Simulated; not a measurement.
# Ti6In2Cl: the cost of one run

Program: an electronic-structure code. Level of theory: DFT PBE, scalar-relativistic, plane waves, PAW. These are calculated values, not measurements.

### 1 The structure to begin with

It takes space group Pmm2 (No. 25, orthorhombic). Conventional cell: a = 4.156 Å, b = 4.156 Å, c = 27.834 Å, α = 90.00°, β = 90.00°, γ = 90.00°. Ti (site symmetry mm2) has 6 Ti at 2.94 Å and 2 In at 2.94 Å as nearest neighbours. Ti (site symmetry mm2) has 8 Ti at 2.94 Å and 4 In at 2.94 Å as nearest neighbours. In (site symmetry mm2) has 12 Ti at 2.94 Å as nearest neighbours. Ti (site symmetry mm2) has 2 Cl at 2.62 Å and 4 Ti at 2.94 Å and 4 In at 2.94 Å as nearest neighbours. In (site symmetry mm2) has 2 Cl at 2.62 Å and 8 Ti at 2.94 Å as nearest neighbours. Only part of the 9 independent sites is listed.

Structure file:

```xyz
9
Lattice="4.1562 0.0000 0.0000 0.0000 4.1562 0.0000 0.0000 0.0000 27.8343" Properties=species:S:1:pos:R:3 pbc="T T T"
Ti    0.0000    2.0781   10.0000
Ti    2.0781    0.0000   10.0000
Ti    2.0781    2.0781   12.0781
In    0.0000    0.0000   12.0781
Ti    0.0000    2.0781   14.1562
Ti    2.0781    0.0000   14.1562
Ti    2.0781    2.0781   16.2343
In    0.0000    0.0000   16.2343
Cl    0.0000    2.0781   17.8343
```

Slab cut from the bulk at the bulk's listed lattice constants, lower half held.

### 2 Relaxing the atoms

Contents of input.yaml:

```yaml
crystal:
  lattice:
    - [4.15622826, 0.0, 0.0]
    - [0.0, 4.15622826, 0.0]
    - [0.0, 0.0, 27.8343422576]
  atoms:
    - { symbol: Ti, position: [0.0, 0.5, 0.3592684141] }
    - { symbol: Ti, position: [0.5, 0.0, 0.3592684141] }
    - { symbol: Ti, position: [0.5, 0.5, 0.4339284864] }
    - { symbol: In, position: [0.0, 0.0, 0.4339284864] }
    - { symbol: Ti, position: [0.0, 0.5, 0.5085885674] }
    - { symbol: Ti, position: [0.5, 0.0, 0.5085885674] }
    - { symbol: Ti, position: [0.5, 0.5, 0.5832486397] }
    - { symbol: In, position: [0.0, 0.0, 0.5832486397] }
    - { symbol: Cl, position: [0.0, 0.5, 0.6407315859], spin: 1.0 }
basis:
  ecutwfc: 420.0
  fft_grid_basis: typed
kpoints:
  mp_grid: { grid: [6, 6, 1] }
hamiltonian:
  xc: pbe
scf:
  occupations: { method: gaussian, width: 0.1 }
output:
  forces: true
  eigenvalues: true
  populations: true
efield:
  axis: 3
  dipole_correction: true
  ramp_width: 0.04
magnetization:
  spin_polarized: true
relax:
  adjacent_minimum: "off"
  f_tol: 0.04
  max_steps: 40
  constraints: [{ sites: [0, 1, 2, 3] }]
```

Run with:

```
$ dft run input.yaml --threads 2 --pin off --max-ram 4423MiB --backend cpu --events-out ev --progress --plain --runs-dir out
```

Q: Estimate wall time and peak memory on 2 threads of Arm Neoverse V1, shared host.

About 8.6 min, with a peak of 1.2 GiB.
